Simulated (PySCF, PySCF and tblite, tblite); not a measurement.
# C7H11FO: conformers and averaged spectra, part 3 of 3

PySCF and tblite. Atoms count from 0. The steps go on from the part before.

## 10. Averages: properties at PBE0/6-31G*

What the job is given:

```
{"job": {"study": "conf", "smiles": "FC[C@@H]1CC[C@@H]2O[C@@H]2C1", "search": {"seed": 3220, "n_embed": 90, "ff_keep": 18, "window": 3.0, "nmax": 10, "temps": [200, 250, 298.15, 350, 400], "t_ref": 298.15, "order": 0.002}, "level": {"nmr": {"xc": "PBE0", "basis": "6-31G*"}}, "kind": "conf"}, "charge": 0, "multiplicity": 1}
F      3.144285     0.141324     0.678499
C      2.256488    -0.613151    -0.050622
C      0.820615    -0.247097     0.310895
C     -0.172304    -1.139567    -0.433066
C     -1.574207    -0.940445     0.138360
C     -1.954853     0.522675     0.147717
O     -1.742863     1.266129    -1.017887
C     -0.927903     1.567577     0.084679
C      0.544500     1.223918    -0.019902
H      2.472968    -1.660924     0.183342
H      2.468313    -0.415760    -1.106629
H      0.695500    -0.397604     1.389233
H      0.112954    -2.189002    -0.341198
H     -0.173678    -0.875478    -1.492037
H     -1.617718    -1.309196     1.165996
H     -2.303973    -1.497024    -0.453234
H     -2.889307     0.747683     0.660039
H     -1.150374     2.528957     0.542639
H      1.114875     1.865674     0.652240
H      0.871534     1.431989    -1.042101
```

The program printed:

```text
conformer  sym    E(xTB)   E(DFT)   G(298.15 K)  weight  dipole/D
    1     C1      0.000    0.022    0.028   0.3447    1.409
    2     C1      0.033    0.000    0.000   0.3616    1.669
    3     C1      0.516    0.221    0.307   0.2153    3.030
    4     C1      0.294    1.604    2.025   0.0119    2.904
    5     C1      0.399    0.580    1.003   0.0666    2.484

mean shielding (ppm) by class
class atoms           200 K      250 K   298.15 K      350 K      400 K
  0 F  0            430.467    430.597     430.67     430.72    430.752
  1 C  1            111.411    111.507    111.584    111.653    111.708
  2 C  2            159.988    160.046    160.099     160.15    160.195
  3 C  3             173.88    173.824     173.78     173.74    173.706
  4 C  4            168.894    169.005    169.106    169.207    169.294
  5 C  5            148.422    148.459    148.491    148.522    148.549
  6 O  6            311.384    311.215    311.059    310.904    310.767
  7 C  7            150.166    150.135    150.109    150.084    150.063
  8 C  8             167.53    167.589    167.637    167.684    167.723
  9 H  9             27.926     27.911     27.899     27.888      27.88
 10 H  10            27.961     27.954     27.947     27.938     27.931
 11 H  11             30.78     30.781      30.78     30.777     30.773
 12 H  12            31.077     31.076     31.076     31.075     31.074
 13 H  13            30.962     30.941     30.925     30.913     30.903
 14 H  14            30.812     30.809     30.806     30.803       30.8
 15 H  15            30.213     30.213     30.214     30.216     30.218
 16 H  16            29.512     29.512     29.512     29.512     29.512
 17 H  17            29.502     29.503     29.504     29.504     29.504
 18 H  18            30.429     30.443     30.453     30.462      30.47
 19 H  19            30.806     30.784     30.767     30.752     30.739
```

It took 3.3 min on 1 thread of Intel Xeon Platinum 8259CL at 2.50GHz, shared host. This counts the runs that the step sums up.

The search (ETKDG and KDG, MMFF94s, GFN2-xTB) embedded 90 structures, kept 11 distinct ones after the force field and 10 after xTB; 5 were carried on (window 3.0 kcal/mol at the search's own energies). Energies: PBE0/6-31G* with D3(BJ).

Conformer by conformer (298 K):

| no. | group | mirror pair | ΔE xTB | ΔE DFT | ΔG | weight (%) | μ (D) | F0–C1–C2–C3 (°) | A, B, C (GHz) |
| --- | --- | --- | --- | --- | --- | --- | --- | --- | --- |
| 1 | C1 | no | 0.00 | 0.02 | 0.03 | 34.5 | 1.41 | -66 | 3.56, 1.05, 0.89 |
| 2 | C1 | no | 0.03 | 0.00 | 0.00 | 36.2 | 1.67 | -177 | 3.39, 1.07, 0.90 |
| 3 | C1 | no | 0.52 | 0.22 | 0.31 | 21.5 | 3.03 | 60 | 3.17, 1.15, 1.01 |
| 4 | C1 | no | 0.29 | 1.60 | 2.02 | 1.2 | 2.90 | -162 | 2.54, 1.35, 1.18 |
| 5 | C1 | no | 0.40 | 0.58 | 1.00 | 6.7 | 2.48 | -60 | 2.61, 1.32, 1.22 |

Energies in kcal/mol. ΔG holds xTB vibrations and rotation, symmetry numbers and mirror pairs.

Weights (%) by temperature:

| no. | 200 K | 250 K | 298 K | 350 K | 400 K |
| --- | --- | --- | --- | --- | --- |
| 2 | 39.5 | 37.6 | 36.2 | 34.9 | 33.9 |
| 1 | 36.9 | 35.5 | 34.5 | 33.5 | 32.8 |
| 3 | 19.5 | 20.8 | 21.5 | 21.9 | 22.2 |
| 5 | 3.8 | 5.4 | 6.7 | 7.8 | 8.7 |
| 4 | 0.3 | 0.7 | 1.2 | 1.8 | 2.5 |

Other ways of weighting, at the same temperature:

| scheme | 2 | 1 | 3 | 5 | 4 | mean μ (D) |
| --- | --- | --- | --- | --- | --- | --- |
| DFT free energy | 36 | 34 | 22 | 7 | 1 | 1.94 |
| DFT energy, symmetry counted | 32 | 31 | 22 | 12 | 2 | 2.02 |
| DFT energy alone | 32 | 31 | 22 | 12 | 2 | 2.02 |
| xTB energy, symmetry counted | 27 | 29 | 12 | 15 | 17 | 2.09 |
| xTB free energy | 33 | 35 | 13 | 9 | 11 | 1.95 |
| lowest conformer only | 100 | 0 | 0 | 0 | 0 | 1.67 |
| equal weights | 20 | 20 | 20 | 20 | 20 | 2.30 |
| conformers found from three starts alone | 0 | 84 | 0 | 16 | 0 | 1.58 |

Shifts against references run at the same level (¹⁹F CFCl3 192.5, ¹³C TMS 196.4, ¹⁷O H2O 326.0, ¹H TMS 32.41 ppm of shielding), by class of atoms, at 298 K:

| atoms | environment | no. 2 | no. 1 | no. 3 | average |
| --- | --- | --- | --- | --- | --- |
| C1 | sp3 CH2 bonded to F | 86.3 | 84.4 | 84.2 | 84.8 |
| C5 | epoxide ring carbon | 48.0 | 48.2 | 47.7 | 47.9 |
| C7 | epoxide ring carbon | 46.1 | 46.0 | 46.7 | 46.3 |
| C2 | sp3 CH in a ring | 36.5 | 36.5 | 36.7 | 36.3 |
| C8 | sp3 CH2 in a ring | 31.1 | 27.0 | 28.1 | 28.8 |
| C4 | sp3 CH2 in a ring | 27.9 | 27.4 | 28.3 | 27.3 |
| C3 | sp3 CH2 in a ring | 21.1 | 23.2 | 24.0 | 22.6 |
| H9 | hydrogen on an sp3 CH2 bonded to F | 4.63 | 4.21 | 4.53 | 4.51 |
| H10 | hydrogen on an sp3 CH2 bonded to F | 4.27 | 4.57 | 4.57 | 4.46 |
| H17 | hydrogen on an epoxide ring carbon | 2.94 | 2.88 | 2.93 | 2.91 |
| H16 | hydrogen on an epoxide ring carbon | 2.90 | 2.91 | 2.86 | 2.90 |
| H15 | hydrogen on an sp3 CH2 in a ring | 2.17 | 2.21 | 2.23 | 2.20 |
| H18 | hydrogen on an sp3 CH2 in a ring | 2.44 | 1.66 | 1.73 | 1.96 |
| H19 | hydrogen on an sp3 CH2 in a ring | 1.55 | 1.28 | 2.29 | 1.64 |
| H11 | hydrogen on an sp3 CH in a ring | 1.75 | 1.72 | 1.13 | 1.63 |
| H14 | hydrogen on an sp3 CH2 in a ring | 1.60 | 1.59 | 1.57 | 1.61 |
| H13 | hydrogen on an sp3 CH2 in a ring | 1.26 | 1.31 | 1.99 | 1.49 |
| H12 | hydrogen on an sp3 CH2 in a ring | 0.91 | 1.84 | 1.25 | 1.34 |
| F0 | fluorine on an sp3 carbon | -235.2 | -236.4 | -247.3 | -238.1 |
| O6 | ether oxygen | 14.8 | 13.8 | 13.8 | 14.9 |

Effective distances for nuclear Overhauser effects, ⟨r⁻⁶⟩^(−1/6) over all pairs of two classes (Å): H12···H13 1.77; H14···H15 1.77; H18···H19 1.77; H9···H10 1.79; H17···H18 2.36; H11···H18 2.42; H12···H14 2.45; H13···H15 2.45.

## 11. Results

This closing draws on all 3 parts.

| quantity | value |
| --- | --- |
| conformers | 5; the first in weight is no. 2 (C1), 36 % at 298 K |
| root-mean-square dipole | 2.04 D |
| averaged ¹³C shifts (PBE0/6-31G*) | 84.8, 47.9, 46.3, 36.3, 28.8, 27.3, 22.6 ppm |
| averaged ¹H shifts (PBE0/6-31G*) | 4.51, 4.46, 2.91, 2.90, 2.20, 1.96, 1.64, 1.63, 1.61, 1.49, 1.34 ppm |
| averaged ¹⁹F shifts (PBE0/6-31G*) | -238.1 ppm |

In words: At 298 K conformer 2 holds 36 % of the ensemble (40 % at 200 K, 34 % at 400 K). Among conformers over 5 %, H9 differs by 1.14 ppm, while the average moves by 0.05 ppm from 200 to 400 K.
